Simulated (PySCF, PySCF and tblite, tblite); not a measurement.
# C8H15+: a path driven as ring inversion, and NMR exchange, part 3 of 4

PySCF and tblite. Atoms count from 0. Earlier steps stand in the parts before.

## 17. Single-point energy, minimum 3: PBE0/pcSseg-1

The job: settings as JSON, then the geometry in Å.

```
{"job": {"kind": "sp", "xc": "PBE0", "basis": "pcSseg-1", "pop": false}, "charge": 1, "multiplicity": 1}
C      2.431373    -0.406493    -0.345110
C      1.158898    -0.024853     0.244212
C      0.409855    -0.993860     1.029575
C     -0.847494    -1.490122     0.236262
C     -1.274927    -0.579570    -0.911236
C     -1.776102     0.797732    -0.476210
C     -0.815739     1.550331     0.451390
C      0.640977     1.320626     0.060141
H      3.110584    -0.767077     0.433907
H      2.909231     0.387015    -0.914039
H      2.288896    -1.283236    -0.986130
H      1.016187    -1.853617     1.311491
H      0.036637    -0.505182     1.933453
H     -0.591063    -2.464173    -0.180167
H     -1.676069    -1.626685     0.928989
H     -2.082904    -1.076698    -1.449283
H     -0.445809    -0.469152    -1.615225
H     -2.733713     0.689684     0.032538
H     -1.951324     1.388904    -1.375608
H     -0.978750     1.249434     1.487014
H     -1.031385     2.616967     0.396195
H      0.844383     1.680650    -0.955807
H      1.285172     1.957460     0.689228
```

Standard output:

```text
coarse grid: 17992 points
cycle   1  E = -313.0638336470  dE =  1.171e+00  |g| = 4.579e-01  |ddm| = 4.158e+00
cycle   2  E = -313.0340119127  dE =  2.982e-02  |g| = 5.844e-01  |ddm| = 1.026e+00
cycle   3  E = -313.1178408499  dE = -8.383e-02  |g| = 7.112e-02  |ddm| = 5.508e-01
cycle   4  E = -313.1189361003  dE = -1.095e-03  |g| = 2.718e-02  |ddm| = 8.296e-02
cycle   5  E = -313.1191171040  dE = -1.810e-04  |g| = 6.891e-03  |ddm| = 2.926e-02
cycle   6  E = -313.1191280200  dE = -1.092e-05  |g| = 1.351e-03  |ddm| = 7.864e-03
cycle   7  E = -313.1191284717  dE = -4.517e-07  |g| = 3.682e-04  |ddm| = 1.648e-03
final grid: 170248 points
cycle   8  E = -313.1689417485  dE = -8.017e-05  |g| = 9.290e-03  |ddm| = 4.426e-02
cycle   9  E = -313.1689350641  dE =  6.684e-06  |g| = 1.073e-02  |ddm| = 1.679e-02
cycle  10  E = -313.1689641641  dE = -2.910e-05  |g| = 9.463e-04  |ddm| = 9.615e-03
cycle  11  E = -313.1689643579  dE = -1.937e-07  |g| = 2.304e-04  |ddm| = 1.171e-03
cycle  12  E = -313.1689643699  dE = -1.203e-08  |g| = 6.313e-05  |ddm| = 2.234e-04
cycle  13  E = -313.1689643709  dE = -9.721e-10  |g| = 1.164e-05  |ddm| = 6.813e-05
converged SCF energy = -313.1689643709
```

Run time: 14 s. Hardware: 1 thread of Arm Neoverse V2, shared host; peak memory 0.75 GiB.

Key values: HOMO -13.22 eV, LUMO -8.09 eV.

## 18. The path in numbers

The job: settings as JSON, then the geometry in Å.

```
{"job": {"smiles": "C[C+]1CCCCCC1", "charge": 1, "mult": 1, "motion": "ring", "what": "7-membered ring", "atoms": [1, 2, 3, 4, 5, 6, 7], "ring": [1, 2, 3, 4, 5, 6, 7], "study": "path", "level": {"kind": "nmr", "xc": "PBE0", "basis": "pcSseg-1"}, "fields": [60, 270, 360], "first": 5, "seed": 319, "kind": "path"}, "charge": 1, "multiplicity": 1}
C      2.335410    -0.563208     1.021291
C      1.240115    -0.151117     0.154678
C      0.555866    -1.153705    -0.635780
C     -0.836397    -1.420959     0.035278
C     -1.922700    -0.459973    -0.418057
C     -1.700155     0.987527     0.017659
C     -0.450971     1.626277    -0.588794
C      0.831837     1.242039     0.144247
H      2.758216     0.245884     1.611288
H      3.121938    -1.034196     0.423342
H      2.000980    -1.364464     1.687893
H      0.341051    -0.797220    -1.645092
H      1.116219    -2.086667    -0.680895
H     -1.113328    -2.434523    -0.254098
H     -0.737612    -1.399784     1.121340
H     -2.867755    -0.806178     0.003931
H     -2.019048    -0.501207    -1.504599
H     -1.650585     1.042738     1.106730
H     -2.568082     1.566621    -0.296754
H     -0.547306     2.710634    -0.528212
H     -0.383109     1.370212    -1.647999
H      1.684983     1.787829    -0.292833
H      0.805680     1.620425     1.175514
```

Standard output:

```text
stationary points (kcal/mol above the start)
  n  kind          group   xTB      DFT    lowest mode
  0  minimum      C1       0.00     0.00      68.0
  1  intermediate C1       2.57     2.14      94.5
  2  saddle       C1       6.31     6.13    -119.7
  3  intermediate C1       2.75     2.99      48.0
  4  saddle       C1       5.65     5.93     -86.6
  5  intermediate C1       2.75     2.95      49.6
  6  saddle       C1      10.55    10.25    -226.9
  7  minimum      C1       0.00     0.00      70.4

GFN2-xTB energies: T/K, barrier G, reaction G (kcal/mol), k forward, k back (1/s)
 150.00    10.80     0.01   0.000573   0.000594
 200.00    10.85     0.01       5.83          6
 250.00    10.91     0.01    1.5e+03   1.53e+03
 298.15    11.00     0.01   5.41e+04   5.53e+04
 350.00    11.10     0.01   8.55e+05   8.71e+05
 400.00    11.21     0.01    6.2e+06    6.3e+06
 500.00    11.48     0.01   9.83e+07   9.96e+07

PBE0/pcSseg-1 + D3(BJ) energies: T/K, barrier G, reaction G (kcal/mol), k forward, k back (1/s)
 150.00    10.50     0.01    0.00158    0.00164
 200.00    10.55     0.01       12.5       12.8
 250.00    10.61     0.01   2.75e+03   2.82e+03
 298.15    10.69     0.01   9.01e+04   9.19e+04
 350.00    10.80     0.01   1.32e+06   1.34e+06
 400.00    10.91     0.01   9.04e+06   9.19e+06
 500.00    11.18     0.01   1.32e+08   1.34e+08
```

Barriers by level (kcal/mol; entropies in cal/(mol K)). Zero-point and thermal terms come from xTB in every row. ΔG‡ leaves symmetry out; the rate counts one path and all 3 saddles; effective ΔG‡, where given, is the barrier that would give that rate by Eyring's equation alone:

```csv
level,ΔE‡,with zero-point,ΔH‡,ΔS‡,ΔG‡ (298 K),ΔE of reaction,k at 298 K (1/s),effective ΔG‡
GFN2-xTB,10.55,10.76,10.44,-1.9,11.00,0.00,5.4e+04,11.00
PBE0/pcSseg-1 + D3(BJ),10.25,10.46,10.14,-1.9,10.69,0.00,9e+04,10.69
```

Sites that the driver pairs across this motion, and where their lines would merge (no couplings; faster rotations or exchange between molecules can average them sooner):

```csv
nucleus,sites: shielding (ppm),proton frequency (MHz),spread (Hz),coalescence (K),lines at 298 K
¹H,H13: 28.62; H14: 30.26,360,591,242,1
¹H,H17: 30.78; H18: 29.33,360,521,240,1
¹H,H15: 29.24; H16: 29.62,360,139,227,1
¹H,H19: 29.21; H20: 29.56,360,123,226,1
¹H,H11: 27.34; H12: 27.66,360,117,225,1
¹H,H21: 27.38; H22: 27.13,360,90,223,1
```

## 19. Shieldings, start: PBE0/def2-SVP

The job: settings as JSON, then the geometry in Å.

```
{"job": {"kind": "nmr", "xc": "PBE0", "basis": "def2-SVP", "pop": false}, "charge": 1, "multiplicity": 1}
C      2.335410    -0.563208     1.021291
C      1.240115    -0.151117     0.154678
C      0.555866    -1.153705    -0.635780
C     -0.836397    -1.420959     0.035278
C     -1.922700    -0.459973    -0.418057
C     -1.700155     0.987527     0.017659
C     -0.450971     1.626277    -0.588794
C      0.831837     1.242039     0.144247
H      2.758216     0.245884     1.611288
H      3.121938    -1.034196     0.423342
H      2.000980    -1.364464     1.687893
H      0.341051    -0.797220    -1.645092
H      1.116219    -2.086667    -0.680895
H     -1.113328    -2.434523    -0.254098
H     -0.737612    -1.399784     1.121340
H     -2.867755    -0.806178     0.003931
H     -2.019048    -0.501207    -1.504599
H     -1.650585     1.042738     1.106730
H     -2.568082     1.566621    -0.296754
H     -0.547306     2.710634    -0.528212
H     -0.383109     1.370212    -1.647999
H      1.684983     1.787829    -0.292833
H      0.805680     1.620425     1.175514
```

Standard output:

```text
coarse grid: 17992 points
cycle   1  E = -312.8959605321  dE =  1.106e+00  |g| = 4.373e-01  |ddm| = 4.714e+00
cycle   2  E = -312.8686957666  dE =  2.726e-02  |g| = 5.554e-01  |ddm| = 1.307e+00
cycle   3  E = -312.9470530560  dE = -7.836e-02  |g| = 6.839e-02  |ddm| = 6.501e-01
cycle   4  E = -312.9481003721  dE = -1.047e-03  |g| = 2.733e-02  |ddm| = 1.018e-01
cycle   5  E = -312.9482917010  dE = -1.913e-04  |g| = 6.132e-03  |ddm| = 3.314e-02
cycle   6  E = -312.9483009759  dE = -9.275e-06  |g| = 1.138e-03  |ddm| = 9.240e-03
final grid: 170248 points
cycle   7  E = -312.9976972192  dE = -7.277e-05  |g| = 9.106e-03  |ddm| = 6.360e-02
cycle   8  E = -312.9976915152  dE =  5.704e-06  |g| = 1.037e-02  |ddm| = 2.090e-02
cycle   9  E = -312.9977195715  dE = -2.806e-05  |g| = 8.743e-04  |ddm| = 1.123e-02
cycle  10  E = -312.9977197487  dE = -1.772e-07  |g| = 2.072e-04  |ddm| = 1.510e-03
cycle  11  E = -312.9977197588  dE = -1.009e-08  |g| = 6.578e-05  |ddm| = 2.884e-04
cycle  12  E = -312.9977197599  dE = -1.082e-09  |g| = 1.863e-05  |ddm| = 9.827e-05
cycle  13  E = -312.9977197600  dE = -8.470e-11  |g| = 3.295e-06  |ddm| = 2.149e-05
converged SCF energy = -312.9977197600

GIAO shielding tensors (ppm)
atom      isotropic    diamagn.    paramagn.     s11        s22        s33       span
  0 C      152.846     247.364     -94.518    120.817    158.595    179.126     58.308
  1 C     -128.718     264.647    -393.365   -293.751   -258.758    166.356    460.107
  2 C      136.861     254.623    -117.762     99.160    141.852    169.570     70.410
  3 C      162.401     251.179     -88.778    142.361    164.675    180.166     37.805
  4 C      162.703     247.468     -84.765    159.690    163.196    165.223      5.533
  5 C      170.916     248.467     -77.551    162.334    167.992    182.421     20.088
  6 C      172.777     250.885     -78.108    163.477    173.035    181.817     18.340
  7 C      131.327     254.444    -123.117     93.970    145.384    154.627     60.658
  8 H       28.231      28.529      -0.298     24.536     28.445     31.710      7.174
  9 H       28.121      26.154       1.968     24.233     27.004     33.127      8.894
 10 H       27.926      28.605      -0.679     24.853     27.352     31.574      6.721
 11 H       27.487      33.666      -6.179     24.025     27.745     30.692      6.667
 12 H       27.846      31.739      -3.893     23.608     27.302     32.627      9.018
 13 H       28.844      29.409      -0.565     23.318     27.680     35.534     12.217
 14 H       30.431      34.356      -3.926     26.555     29.835     34.902      8.348
 15 H       29.475      28.173       1.302     24.258     27.694     36.472     12.214
 16 H       29.878      31.205      -1.326     26.120     28.682     34.833      8.714
 17 H       30.969      33.022      -2.053     27.412     29.131     36.364      8.951
 18 H       29.599      28.269       1.330     24.291     27.887     36.618     12.327
 19 H       29.455      28.916       0.539     24.066     27.812     36.487     12.421
 20 H       29.761      33.216      -3.455     26.939     28.231     34.114      7.175
 21 H       27.584      28.774      -1.190     22.494     27.057     33.201     10.708
 22 H       27.304      32.319      -5.015     23.710     27.403     30.799      7.089
```

Wall time 24 s (1 thread of Arm Neoverse V2, shared host); peak memory 0.89 GiB.

Key values: HOMO -13.18 eV, LUMO -8.02 eV.

## 20. Single-point energy, saddle of leg 4: PBE0/def2-SVP

The job: settings as JSON, then the geometry in Å.

```
{"job": {"kind": "sp", "xc": "PBE0", "basis": "def2-SVP", "pop": false}, "charge": 1, "multiplicity": 1}
C      2.553832    -0.506112     0.061329
C      1.183232    -0.094583     0.333114
C      0.262298    -1.011331     0.964080
C     -0.521484    -1.449928    -0.319575
C     -1.698784    -0.561373    -0.748058
C     -1.838274     0.903430    -0.256964
C     -0.655219     1.623659     0.406617
C      0.718202     1.212255    -0.110379
H      3.116457    -0.356623     0.992118
H      3.041521     0.080295    -0.714443
H      2.638435    -1.573042    -0.146385
H      0.749428    -1.871405     1.418855
H     -0.445963    -0.564264     1.656281
H      0.176551    -1.573439    -1.151185
H     -0.895428    -2.448826    -0.090579
H     -2.615062    -1.071738    -0.449691
H     -1.701280    -0.551292    -1.838433
H     -2.669323     0.954514     0.446278
H     -2.141486     1.489130    -1.124805
H     -0.679196     1.492115     1.489929
H     -0.785514     2.691472     0.228830
H      0.727912     1.231991    -1.209893
H      1.479144     1.955095     0.162958
```

Standard output:

```text
coarse grid: 17992 points
cycle   1  E = -312.8846211756  dE =  1.102e+00  |g| = 4.235e-01  |ddm| = 4.733e+00
cycle   2  E = -312.8636231885  dE =  2.100e-02  |g| = 5.228e-01  |ddm| = 1.273e+00
cycle   3  E = -312.9319446347  dE = -6.832e-02  |g| = 6.854e-02  |ddm| = 6.246e-01
cycle   4  E = -312.9330050872  dE = -1.060e-03  |g| = 2.666e-02  |ddm| = 1.043e-01
cycle   5  E = -312.9331864922  dE = -1.814e-04  |g| = 6.474e-03  |ddm| = 3.400e-02
cycle   6  E = -312.9331969882  dE = -1.050e-05  |g| = 1.343e-03  |ddm| = 9.378e-03
cycle   7  E = -312.9331974679  dE = -4.796e-07  |g| = 3.012e-04  |ddm| = 2.068e-03
final grid: 170248 points
cycle   8  E = -312.9813122508  dE = -6.639e-05  |g| = 9.084e-03  |ddm| = 5.814e-02
cycle   9  E = -312.9813065847  dE =  5.666e-06  |g| = 1.031e-02  |ddm| = 2.012e-02
cycle  10  E = -312.9813343261  dE = -2.774e-05  |g| = 8.639e-04  |ddm| = 1.146e-02
cycle  11  E = -312.9813344995  dE = -1.734e-07  |g| = 2.016e-04  |ddm| = 1.469e-03
cycle  12  E = -312.9813345093  dE = -9.787e-09  |g| = 5.630e-05  |ddm| = 2.710e-04
cycle  13  E = -312.9813345101  dE = -7.739e-10  |g| = 1.960e-05  |ddm| = 9.244e-05
converged SCF energy = -312.9813345101
```

It took 12 s on 1 thread of Arm Neoverse V2, shared host; peak memory 0.68 GiB.

This run: HOMO -12.75 eV, LUMO -7.78 eV.

**Single-point energy, minimum 1: PBE0/def2-SVP**

The job: settings as JSON, then the geometry in Å.

```
{"job": {"kind": "sp", "xc": "PBE0", "basis": "def2-SVP", "pop": false}, "charge": 1, "multiplicity": 1}
C      1.785673    -0.170482     1.306225
C      1.172843    -0.174814    -0.008498
C      0.715179    -1.412649    -0.604544
C     -0.802311    -1.562424    -0.223684
C     -1.685702    -0.374044    -0.573061
C     -1.478664     0.824628     0.360263
C     -0.341267     1.765418    -0.037057
C      0.900878     1.072054    -0.699341
H      1.701428     0.785603     1.819689
H      2.858772    -0.348263     1.152331
H      1.446517    -0.995129     1.933476
H      0.770477    -1.386550    -1.692968
H      1.232372    -2.288897    -0.214525
H     -1.142128    -2.441608    -0.770529
H     -0.878606    -1.773076     0.843667
H     -2.718259    -0.710215    -0.465138
H     -1.553390    -0.081778    -1.615027
H     -1.316626     0.449093     1.372946
H     -2.393903     1.416034     0.385216
H     -0.012602     2.316637     0.842588
H     -0.697577     2.484980    -0.773249
H      0.692887     0.911133    -1.755819
H      1.728867     1.775235    -0.592968
```

Standard output:

```text
coarse grid: 17992 points
cycle   1  E = -312.8966925777  dE =  1.083e+00  |g| = 4.150e-01  |ddm| = 4.718e+00
cycle   2  E = -312.8701744630  dE =  2.652e-02  |g| = 5.337e-01  |ddm| = 1.204e+00
cycle   3  E = -312.9422815116  dE = -7.211e-02  |g| = 6.912e-02  |ddm| = 6.080e-01
cycle   4  E = -312.9433610507  dE = -1.080e-03  |g| = 2.652e-02  |ddm| = 9.904e-02
cycle   5  E = -312.9435371921  dE = -1.761e-04  |g| = 6.069e-03  |ddm| = 3.045e-02
cycle   6  E = -312.9435459980  dE = -8.806e-06  |g| = 1.134e-03  |ddm| = 8.864e-03
final grid: 170248 points
cycle   7  E = -312.9931940577  dE = -8.434e-05  |g| = 9.484e-03  |ddm| = 7.287e-02
cycle   8  E = -312.9931868005  dE =  7.257e-06  |g| = 1.099e-02  |ddm| = 2.146e-02
cycle   9  E = -312.9932182545  dE = -3.145e-05  |g| = 9.029e-04  |ddm| = 1.198e-02
cycle  10  E = -312.9932184449  dE = -1.904e-07  |g| = 1.940e-04  |ddm| = 1.575e-03
cycle  11  E = -312.9932184536  dE = -8.707e-09  |g| = 6.690e-05  |ddm| = 2.715e-04
cycle  12  E = -312.9932184547  dE = -1.146e-09  |g| = 1.723e-05  |ddm| = 9.853e-05
cycle  13  E = -312.9932184548  dE = -7.287e-11  |g| = 4.340e-06  |ddm| = 2.105e-05
converged SCF energy = -312.9932184548
```

Run time: 13 s. Hardware: 1 thread of Arm Neoverse V2, shared host; peak memory 0.71 GiB.

This run: HOMO -13.30 eV, LUMO -7.95 eV.

## 21. Single-point energy, saddle of leg 2: PBE0/def2-SVP

The job: settings as JSON, then the geometry in Å.

```
{"job": {"kind": "sp", "xc": "PBE0", "basis": "def2-SVP", "pop": false}, "charge": 1, "multiplicity": 1}
C      2.165248    -0.052058     1.163613
C      1.169037    -0.190385     0.112423
C      0.502625    -1.463779    -0.071047
C     -0.978705    -1.555454    -0.533471
C     -1.774051    -0.257513    -0.698615
C     -1.484362     0.778996     0.388427
C     -0.338894     1.709506     0.000896
C      0.839742     0.962266    -0.707137
H      1.685640     0.475967     1.998573
H      3.000955     0.581830     0.867463
H      2.518133    -1.004416     1.554251
H      1.112726    -1.918228    -0.870738
H      0.661362    -2.107586     0.798511
H     -1.039356    -2.119305    -1.463698
H     -1.479712    -2.154835     0.228222
H     -2.827274    -0.535780    -0.652154
H     -1.616418     0.183551    -1.682824
H     -1.264750     0.265467     1.326723
H     -2.370638     1.390434     0.556432
H      0.048392     2.222845     0.880471
H     -0.693022     2.460439    -0.704889
H      0.494686     0.664723    -1.695659
H      1.668635     1.663313    -0.795772
```

Standard output:

```text
coarse grid: 17992 points
cycle   1  E = -312.8881421298  dE =  1.096e+00  |g| = 4.271e-01  |ddm| = 4.754e+00
cycle   2  E = -312.8606188766  dE =  2.752e-02  |g| = 5.478e-01  |ddm| = 1.307e+00
cycle   3  E = -312.9369290078  dE = -7.631e-02  |g| = 6.701e-02  |ddm| = 6.591e-01
cycle   4  E = -312.9379389014  dE = -1.010e-03  |g| = 2.595e-02  |ddm| = 1.001e-01
cycle   5  E = -312.9381085518  dE = -1.697e-04  |g| = 6.151e-03  |ddm| = 3.146e-02
cycle   6  E = -312.9381177338  dE = -9.182e-06  |g| = 1.077e-03  |ddm| = 9.184e-03
final grid: 170248 points
cycle   7  E = -312.9875717323  dE = -7.318e-05  |g| = 9.312e-03  |ddm| = 6.221e-02
cycle   8  E = -312.9875647244  dE =  7.008e-06  |g| = 1.078e-02  |ddm| = 2.105e-02
cycle   9  E = -312.9875950169  dE = -3.029e-05  |g| = 8.530e-04  |ddm| = 1.187e-02
cycle  10  E = -312.9875951849  dE = -1.680e-07  |g| = 1.970e-04  |ddm| = 1.475e-03
cycle  11  E = -312.9875951941  dE = -9.164e-09  |g| = 5.924e-05  |ddm| = 2.557e-04
cycle  12  E = -312.9875951949  dE = -8.849e-10  |g| = 1.625e-05  |ddm| = 9.327e-05
converged SCF energy = -312.9875951949
```

Run time: 12 s. Hardware: 1 thread of Arm Neoverse V2, shared host; peak memory 0.7 GiB.

In short: HOMO -13.15 eV, LUMO -7.94 eV.

**Single-point energy, minimum 2: PBE0/def2-SVP**

The job: settings as JSON, then the geometry in Å.

```
{"job": {"kind": "sp", "xc": "PBE0", "basis": "def2-SVP", "pop": false}, "charge": 1, "multiplicity": 1}
C      2.155133    -0.160394     1.251404
C      1.149752    -0.211136     0.203008
C      0.359425    -1.415022     0.006686
C     -0.851003    -1.295225    -0.913809
C     -1.939127    -0.404195    -0.305009
C     -1.399504     0.807680     0.454849
C     -0.408041     1.657578    -0.334146
C      0.948501     0.943716    -0.658830
H      1.932565     0.672311     1.927720
H      3.128045     0.107355     0.827802
H      2.240286    -1.079767     1.825222
H      1.064349    -2.147724    -0.420369
H      0.086102    -1.861637     0.970698
H     -0.546294    -0.906410    -1.886280
H     -1.262300    -2.289245    -1.086910
H     -2.545465    -0.990452     0.386250
H     -2.596152    -0.065476    -1.105788
H     -0.936071     0.485319     1.391022
H     -2.245654     1.441726     0.722121
H     -0.163741     2.537091     0.261414
H     -0.867176     1.996015    -1.261318
H      0.878698     0.598376    -1.694107
H      1.760752     1.664707    -0.576928
```

Standard output:

```text
coarse grid: 17992 points
cycle   1  E = -312.8913555490  dE =  1.110e+00  |g| = 4.375e-01  |ddm| = 4.780e+00
cycle   2  E = -312.8633601920  dE =  2.800e-02  |g| = 5.583e-01  |ddm| = 1.321e+00
cycle   3  E = -312.9425021429  dE = -7.914e-02  |g| = 6.590e-02  |ddm| = 6.658e-01
cycle   4  E = -312.9434743999  dE = -9.723e-04  |g| = 2.601e-02  |ddm| = 9.684e-02
cycle   5  E = -312.9436459584  dE = -1.716e-04  |g| = 6.277e-03  |ddm| = 3.298e-02
cycle   6  E = -312.9436555035  dE = -9.545e-06  |g| = 1.189e-03  |ddm| = 9.852e-03
final grid: 170248 points
cycle   7  E = -312.9928094671  dE = -7.674e-05  |g| = 9.122e-03  |ddm| = 7.128e-02
cycle   8  E = -312.9928027902  dE =  6.677e-06  |g| = 1.056e-02  |ddm| = 2.096e-02
cycle   9  E = -312.9928317792  dE = -2.899e-05  |g| = 8.576e-04  |ddm| = 1.164e-02
cycle  10  E = -312.9928319487  dE = -1.694e-07  |g| = 1.950e-04  |ddm| = 1.494e-03
cycle  11  E = -312.9928319575  dE = -8.897e-09  |g| = 5.654e-05  |ddm| = 2.613e-04
cycle  12  E = -312.9928319584  dE = -8.142e-10  |g| = 1.278e-05  |ddm| = 8.189e-05
converged SCF energy = -312.9928319584
```

Run time: 12 s. Hardware: 1 thread of Arm Neoverse V2, shared host; peak memory 0.68 GiB.

This run: HOMO -13.17 eV, LUMO -8.06 eV.

[end of part 3 of 4]
